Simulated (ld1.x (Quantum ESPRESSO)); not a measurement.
# Ga: generating and testing a TM potential, part 2 of 2

Task: generate the file, and judge it by its errors in other configurations, its logarithmic derivatives, its ghosts and its cutoff.

ld1.x (Quantum ESPRESSO) 7.5; PBE, scalar-relativistic. Earlier steps stand in the parts before.

## (3) Testing the new file in other configurations

Input file Ga.test.in:

```
 &input
   title='Ga', zed=31., rel=1, dft='PBE', iswitch=2,
   config='[Ar] 3d10 4s2 4p0'
 /
 &test
   file_pseudo='Ga.UPF', nconf=8,
   configts(1)='3d10 4s2 4p0',
   configts(2)='3d10 4s2 4p1',
   configts(3)='3d10 4s1 4p0',
   configts(4)='3d10 4s0 4p0',
   configts(5)='3d10 4s1 4p2',
   configts(6)='3d10 4s2 4p1.3',
   configts(7)='3d9 4s0 4p0',
   configts(8)='3d10 4s2 4p0.5'
 /
```

The run is started by

```bash
ld1.x < Ga.test.in > Ga.test.out
```

Ga.test.out, the pseudopotential blocks, each with the warnings that came before it:

```text
     ---------------------- Testing the pseudopotential ----------------------

     Ga
     scalar relativistic calculation

     atomic number is 31.00   valence charge is 13.00
     dft =PBE   lsd =0 sic =0 latt =0  beta=0.20 tr2=1.0E-14
     mesh =1205 r(mesh) = 101.09016 xmin = -7.00 dx = 0.01250

     n l     nl             e AE (Ry)        e PS (Ry)    De AE-PS (Ry)
     3 2     3D   1(10.00)       -2.01549       -2.01540       -0.00008
     1 0     4S   1( 2.00)       -1.20034       -1.20034       -0.00000
     2 1     4P   1( 0.00)       -0.66647       -0.66647        0.00000

     eps = 7.6E-15  iter = 23

     Etot =   -3887.461073 Ry,   -1943.730537 Ha,  -52891.602393 eV
     Etotps =  -181.928280 Ry,     -90.964140 Ha,   -2475.260353 eV

     Ekin =     244.998707 Ry,     122.499353 Ha,    3333.377218 eV
     Encl =    -511.277692 Ry,    -255.638846 Ha,   -6956.287374 eV
     Ehrt =     137.211397 Ry,      68.605699 Ha,    1866.856163 eV
     Ecxc =     -55.000729 Ry,     -27.500364 Ha,    -748.323039 eV
     (Ecc =     -25.270157 Ry,     -12.635078 Ha,    -343.817999 eV)
     Epseu=       2.140036 Ry,       1.070018 Ha,      29.116679 eV

     ---------------------- End of pseudopotential test ----------------------

     ---------------------- Testing the pseudopotential ----------------------

     Ga
     scalar relativistic calculation

     atomic number is 31.00   valence charge is 13.00
     dft =PBE   lsd =0 sic =0 latt =0  beta=0.20 tr2=1.0E-14
     mesh =1205 r(mesh) = 101.09016 xmin = -7.00 dx = 0.01250

     n l     nl             e AE (Ry)        e PS (Ry)    De AE-PS (Ry)
     3 2     3D   1(10.00)       -1.40782       -1.41405        0.00622  !
     1 0     4S   1( 2.00)       -0.65769       -0.65812        0.00043
     2 1     4P   1( 1.00)       -0.18956       -0.18971        0.00015

     eps = 7.4E-15  iter = 18

     Etot =   -3887.879138 Ry,   -1943.939569 Ha,  -52897.290452 eV
     Etotps =  -182.346489 Ry,     -91.173245 Ha,   -2480.950373 eV
     dEtot_ae =      -0.418065 Ry
     dEtot_ps =      -0.418209 Ry,   Delta E=       0.000144 Ry

     Ekin =     245.253652 Ry,     122.626826 Ha,    3336.845927 eV
     Encl =    -518.923394 Ry,    -259.461697 Ha,   -7060.312453 eV
     Ehrt =     144.649808 Ry,      72.324904 Ha,    1968.060901 eV
     Ecxc =     -55.343578 Ry,     -27.671789 Ha,    -752.987735 eV
     (Ecc =     -25.270157 Ry,     -12.635078 Ha,    -343.817999 eV)
     Epseu=       2.017022 Ry,       1.008511 Ha,      27.442988 eV

     ---------------------- End of pseudopotential test ----------------------

     ---------------------- Testing the pseudopotential ----------------------

     Ga
     scalar relativistic calculation

     atomic number is 31.00   valence charge is 13.00
     dft =PBE   lsd =0 sic =0 latt =0  beta=0.20 tr2=1.0E-14
     mesh =1205 r(mesh) = 101.09016 xmin = -7.00 dx = 0.01250

     n l     nl             e AE (Ry)        e PS (Ry)    De AE-PS (Ry)
     3 2     3D   1(10.00)       -2.89274       -2.88100       -0.01174  !
     1 0     4S   1( 1.00)       -1.91606       -1.91619        0.00013
     2 1     4P   1( 0.00)       -1.30377       -1.30381        0.00004

     eps = 1.0E-14  iter = 19

     Etot =   -3885.908206 Ry,   -1942.954103 Ha,  -52870.474558 eV
     Etotps =  -180.375477 Ry,     -90.187738 Ha,   -2454.133387 eV
     dEtot_ae =       1.552867 Ry
     dEtot_ps =       1.552803 Ry,   Delta E=       0.000064 Ry

     Ekin =     245.908861 Ry,     122.954430 Ha,    3345.760495 eV
     Encl =    -500.594648 Ry,    -250.297324 Ha,   -6810.937165 eV
     Ehrt =     127.320040 Ry,      63.660020 Ha,    1732.277392 eV
     Ecxc =     -54.490021 Ry,     -27.245011 Ha,    -741.374507 eV
     (Ecc =     -25.270157 Ry,     -12.635078 Ha,    -343.817999 eV)
     Epseu=       1.480292 Ry,       0.740146 Ha,      20.140397 eV

     ---------------------- End of pseudopotential test ----------------------

     Warning: n=1, l=0 expected 0 nodes, found 1
     Warning: n=2, l=1 expected 0 nodes, found 1
     ---------------------- Testing the pseudopotential ----------------------

     Ga
     scalar relativistic calculation

     atomic number is 31.00   valence charge is 13.00
     dft =PBE   lsd =0 sic =0 latt =0  beta=0.20 tr2=1.0E-14
     mesh =1205 r(mesh) = 101.09016 xmin = -7.00 dx = 0.01250

     n l     nl             e AE (Ry)        e PS (Ry)    De AE-PS (Ry)
     3 2     3D   1(10.00)       -3.85756       -3.84839       -0.00917  !
     1 0     4S   1( 0.00)       -2.68834       -2.78676        0.09842  !
     2 1     4P   1( 0.00)       -1.99942       -2.03511        0.03569  !

     eps = 6.4E-16  iter = 14

     Etot =   -3883.609747 Ry,   -1941.804873 Ha,  -52839.202424 eV
     Etotps =  -178.073293 Ry,     -89.036647 Ha,   -2422.810582 eV
     dEtot_ae =       3.851327 Ry
     dEtot_ps =       3.854987 Ry,   Delta E=      -0.003660 Ry

     Ekin =     247.493944 Ry,     123.746972 Ha,    3367.326652 eV
     Encl =    -488.727360 Ry,    -244.363680 Ha,   -6649.474486 eV
     Ehrt =     117.110532 Ry,      58.555266 Ha,    1593.369963 eV
     Ecxc =     -53.950409 Ry,     -26.975205 Ha,    -734.032711 eV
     (Ecc =     -25.270157 Ry,     -12.635078 Ha,    -343.817999 eV)

     ---------------------- End of pseudopotential test ----------------------

     ---------------------- Testing the pseudopotential ----------------------

     Ga
     scalar relativistic calculation

     atomic number is 31.00   valence charge is 13.00
     dft =PBE   lsd =0 sic =0 latt =0  beta=0.20 tr2=1.0E-14
     mesh =1205 r(mesh) = 101.09016 xmin = -7.00 dx = 0.01250

     n l     nl             e AE (Ry)        e PS (Ry)    De AE-PS (Ry)
     3 2     3D   1(10.00)       -1.54605       -1.55043        0.00438
     1 0     4S   1( 1.00)       -0.73819       -0.73830        0.00012
     2 1     4P   1( 2.00)       -0.24611       -0.24609       -0.00001

     eps = 3.1E-15  iter = 22

     Etot =   -3887.398627 Ry,   -1943.699314 Ha,  -52890.752772 eV
     Etotps =  -181.865753 Ry,     -90.932876 Ha,   -2474.409621 eV
     dEtot_ae =       0.062446 Ry
     dEtot_ps =       0.062528 Ry,   Delta E=      -0.000082 Ry

     Ekin =     246.178706 Ry,     123.089353 Ha,    3349.431921 eV
     Encl =    -517.354845 Ry,    -258.677423 Ha,   -7038.971261 eV
     Ehrt =     143.044214 Ry,      71.522107 Ha,    1946.215675 eV
     Ecxc =     -55.236436 Ry,     -27.618218 Ha,    -751.529995 eV
     (Ecc =     -25.270157 Ry,     -12.635078 Ha,    -343.817999 eV)
     Epseu=       1.502609 Ry,       0.751305 Ha,      20.444039 eV

     ---------------------- End of pseudopotential test ----------------------

     ---------------------- Testing the pseudopotential ----------------------

     Ga
     scalar relativistic calculation

     atomic number is 31.00   valence charge is 13.00
     dft =PBE   lsd =0 sic =0 latt =0  beta=0.20 tr2=1.0E-14
     mesh =1205 r(mesh) = 101.09016 xmin = -7.00 dx = 0.01250

     n l     nl             e AE (Ry)        e PS (Ry)    De AE-PS (Ry)
     3 2     3D   1(10.00)       -1.26683       -1.27373        0.00690  !
     1 0     4S   1( 2.00)       -0.52577       -0.52622        0.00045
     2 1     4P   1( 1.30)       -0.07511       -0.07524        0.00013

     eps = 4.2E-15  iter = 20

     Etot =   -3887.918382 Ry,   -1943.959191 Ha,  -52897.824395 eV
     Etotps =  -182.385777 Ry,     -91.192889 Ha,   -2481.484916 eV
     dEtot_ae =      -0.457309 Ry
     dEtot_ps =      -0.457497 Ry,   Delta E=       0.000188 Ry

     Ekin =     245.310321 Ry,     122.655161 Ha,    3337.616954 eV
     Encl =    -520.733254 Ry,    -260.366627 Ha,   -7084.936854 eV
     Ehrt =     146.473378 Ry,      73.236689 Ha,    1992.871828 eV
     Ecxc =     -55.423909 Ry,     -27.711954 Ha,    -754.080694 eV
     (Ecc =     -25.270157 Ry,     -12.635078 Ha,    -343.817999 eV)
     Epseu=       1.987686 Ry,       0.993843 Ha,      27.043851 eV

     ---------------------- End of pseudopotential test ----------------------

     ---------------------- Testing the pseudopotential ----------------------

     Ga
     scalar relativistic calculation

     atomic number is 31.00   valence charge is 13.00
     dft =PBE   lsd =0 sic =0 latt =0  beta=0.20 tr2=1.0E-14
     mesh =1205 r(mesh) = 101.09016 xmin = -7.00 dx = 0.01250

     n l     nl             e AE (Ry)        e PS (Ry)    De AE-PS (Ry)
     3 2     3D   1( 9.00)       -5.56487       -5.60180        0.03693  !
     1 0     4S   1( 0.00)       -3.74360       -4.64226        0.89866  !
     2 1     4P   1( 0.00)       -2.94776       -3.74524        0.79748  !

     eps = 6.0E-15  iter = 21

     Etot =   -3878.914899 Ry,   -1939.457449 Ha,  -52775.325765 eV
     Etotps =  -173.366938 Ry,     -86.683469 Ha,   -2358.777362 eV
     dEtot_ae =       8.546175 Ry
     dEtot_ps =       8.561342 Ry,   Delta E=      -0.015167 Ry

     Ekin =     238.831065 Ry,     119.415533 Ha,    3249.462182 eV
     Encl =    -460.262825 Ry,    -230.131413 Ha,   -6262.194753 eV
     Ehrt =     100.144105 Ry,      50.072053 Ha,    1362.529967 eV
     Ecxc =     -52.079284 Ry,     -26.039642 Ha,    -708.574757 eV
     (Ecc =     -25.270157 Ry,     -12.635078 Ha,    -343.817999 eV)

     ---------------------- End of pseudopotential test ----------------------

     ---------------------- Testing the pseudopotential ----------------------

     Ga
     scalar relativistic calculation

     atomic number is 31.00   valence charge is 13.00
     dft =PBE   lsd =0 sic =0 latt =0  beta=0.20 tr2=1.0E-14
     mesh =1205 r(mesh) = 101.09016 xmin = -7.00 dx = 0.01250

     n l     nl             e AE (Ry)        e PS (Ry)    De AE-PS (Ry)
     3 2     3D   1(10.00)       -1.68964       -1.69353        0.00388
     1 0     4S   1( 2.00)       -0.91338       -0.91364        0.00026
     2 1     4P   1( 0.50)       -0.41320       -0.41330        0.00010

     eps = 7.0E-15  iter = 22

     Etot =   -3887.729917 Ry,   -1943.864958 Ha,  -52895.260192 eV
     Etotps =  -182.197187 Ry,     -91.098593 Ha,   -2478.919008 eV
     dEtot_ae =      -0.268843 Ry
     dEtot_ps =      -0.268906 Ry,   Delta E=       0.000063 Ry

     Ekin =     245.132687 Ry,     122.566344 Ha,    3335.200116 eV
     Encl =    -515.349825 Ry,    -257.674912 Ha,   -7011.691568 eV
     Ehrt =     141.125505 Ry,      70.562753 Ha,    1920.110314 eV
     Ecxc =     -55.182090 Ry,     -27.591045 Ha,    -750.790577 eV
     (Ecc =     -25.270157 Ry,     -12.635078 Ha,    -343.817999 eV)
     Epseu=       2.076536 Ry,       1.038268 Ha,      28.252707 eV

     ---------------------- End of pseudopotential test ----------------------
```

The tests as a table, with energies relative to 3d10 4s2 4p0. A star marks tests that logged a warning.

```tsv
valence configuration	charge	ΔE all-electron (eV)	error AE − PS (meV)
3d10 4s2 4p1	0	-5.688	+2.0
3d10 4s1 4p0	+2	21.128	+0.9
3d10 4s0 4p0 *	+3	52.400	-50
3d10 4s1 4p2	0	0.850	-1.1
3d10 4s2 4p1.3	-0.3	-6.222	+2.6
3d9 4s0 4p0	+4	116.277	-206
3d10 4s2 4p0.5	+0.5	-3.658	+0.9
```

## (4) Logarithmic derivatives

Taken from the files of the generation run. The phase is arctan(r·u′/u) with u = r·R, unwrapped, with energies in Ry. A pole is an energy at which the radial function vanishes at the test radius. The pseudo phase is shifted by a multiple of π to meet the all-electron one at the reference energy. Levels narrower than the energy grid can be missing from the poles. The last column is the largest difference on the grid between −1 and +1 Ry.

| channel | radius (bohr) | reference (Ry) | poles AE | poles PS | window around the reference with phases within 0.05 rad (Ry) | largest difference near zero (rad) |
| --- | --- | --- | --- | --- | --- | --- |
| s | 2.52 | -1.20 | 0.05 | -0.27, 0.40 | below -0.3 | 3.097 |
| p | 2.52 | -0.67 | 1.20 | 1.11 | below 2.4 | 0.009 |
| d | 2.52 | -2.02 | -1.97, 3.26 | -1.97, 3.27 | the whole range | 0.006 |

Phases (rad) along the scan:

| E (Ry) | s AE | s PS | p AE | p PS |
| --- | --- | --- | --- | --- |
| -4.00 | 1.310 | 1.309 | 1.335 | 1.334 |
| -3.52 | 1.276 | 1.274 | 1.311 | 1.310 |
| -3.04 | 1.224 | 1.222 | 1.280 | 1.279 |
| -2.56 | 1.135 | 1.131 | 1.234 | 1.233 |
| -2.08 | 0.934 | 0.928 | 1.161 | 1.160 |
| -1.60 | 0.255 | 0.246 | 1.024 | 1.022 |
| -1.12 | -0.979 | -0.979 | 0.682 | 0.681 |
| -0.64 | -1.382 | -1.394 | -0.299 | -0.299 |
| -0.16 | -1.530 | -1.714 | -1.111 | -1.114 |
| 0.32 | -1.613 | -4.695 | -1.383 | -1.388 |
| 0.80 | -1.675 | -4.773 | -1.506 | -1.515 |
| 1.28 | -1.734 | -4.829 | -1.582 | -1.596 |
| 1.76 | -1.801 | -4.883 | -1.640 | -1.663 |
| 2.24 | -1.894 | -4.946 | -1.692 | -1.734 |
| 2.72 | -2.054 | -5.035 | -1.750 | -1.834 |
| 3.20 | -2.414 | -5.184 | -1.824 | -2.040 |
| 3.68 | -3.277 | -5.504 | -1.941 | -2.794 |
| 4.16 | -4.035 | -6.277 | -2.176 | -4.096 |
| 4.64 | -4.331 | -7.086 | -2.802 | -4.449 |

## (5) Cutoff and ghost test in a Bessel basis

This step uses the generator's waves and projectors in a separate script. Basis: spherical Bessel functions vanishing at 20 bohr, q² up to the cutoff; potential fixed at the reference.

All-electron valence levels (Ry): 4s -1.2003, 4p -0.6665, 3d -2.0155. The lowest levels of each channel (Ry) by cutoff; the last column sums, over occupied levels, occupation times the distance from the level at 400 Ry. A positive value at high cutoff is not a bound level.

| cutoff (Ry) | s #1 | s #2 | p #1 | p #2 | d #1 | f #1 | Σ f·Δε (mRy) |
| --- | --- | --- | --- | --- | --- | --- | --- |
| 8 | -1.1870 | -0.2805 | -0.6640 | -0.1763 | -0.2233 | -0.0487 | 17941.4 |
| 15 | -4.5409 | -1.0949 | -0.6662 | -0.1764 | -0.2403 | -0.0487 | 17956.2 |
| 25 | -16.3456 | -1.1800 | -0.6665 | -0.1767 | -0.2645 | -0.0487 | 17544.0 |
| 40 | -30.2173 | -1.1983 | -4.1788 | -0.6665 | -0.3138 | -0.0487 | 17013.7 |
| 55 | -37.4380 | -1.1986 | -8.9211 | -0.6665 | -0.3822 | -0.0487 | 16329.2 |
| 90 | -45.8012 | -1.2001 | -17.1643 | -0.6665 | -0.6469 | -0.0487 | 13679.7 |
| 120 | -49.3635 | -1.2002 | -21.8177 | -0.6665 | -0.9575 | -0.0487 | 10573.7 |
| 180 | -51.8856 | -1.2003 | -25.5289 | -0.6665 | -1.5778 | -0.0487 | 4370.3 |
| 260 | -52.3582 | -1.2003 | -26.7339 | -0.6665 | -1.9385 | -0.0487 | 763.3 |
| 400 | -52.3839 | -1.2003 | -26.8508 | -0.6665 | -2.0148 | -0.0487 | 0.0 |

The sum stays within 10 mRy only somewhere over 300 Ry and within 1 mRy only somewhere over 300 Ry. The sum leaves out empty levels, which can need more. Ghost test: ghost states, bound below the all-electron valence or empty levels of the same l: s at -712.7 eV, p at -365.3 eV.

## (6) Summary of results

This closing draws on all 2 parts.

```
                                                quantity                             value
               cutoffs for 10 and 1 mRy, occupied levels       over 300 Ry and over 300 Ry
                                            bound ghosts  s at -712.72 eV, p at -365.32 eV
                            largest test error (AE − PS)         -206 meV, for 3d9 4s0 4p0
largest phase difference near zero energy, channels read                         3.097 rad
```

What this shows: A bound ghost (s, p) makes it unfit for use: electrons can fall into a state that the atom doesn't have. By total energies transferability is fair for so large an energy: the largest error is 206 meV on 116.3 eV, for 3d9 4s0 4p0. That test lies far up in energy; among those under 40 eV, nearer to bonding, the largest error is 2.6 meV. It counts as very hard, with over 300 Ry needed at the looser tolerance. The slowest occupied level is 3d: taken alone it needs over 300 Ry to come within 1 mRy, against 70 Ry for 4s. Of the channels read, s scatters worst near zero energy, by up to 3.10 rad. A step near π is an extra or missing state, not a misfit of shape.

Cost: the run behind this took 1.6 s (wall time) on one thread of Arm Neoverse V1. The machine was shared, so the time is rough.
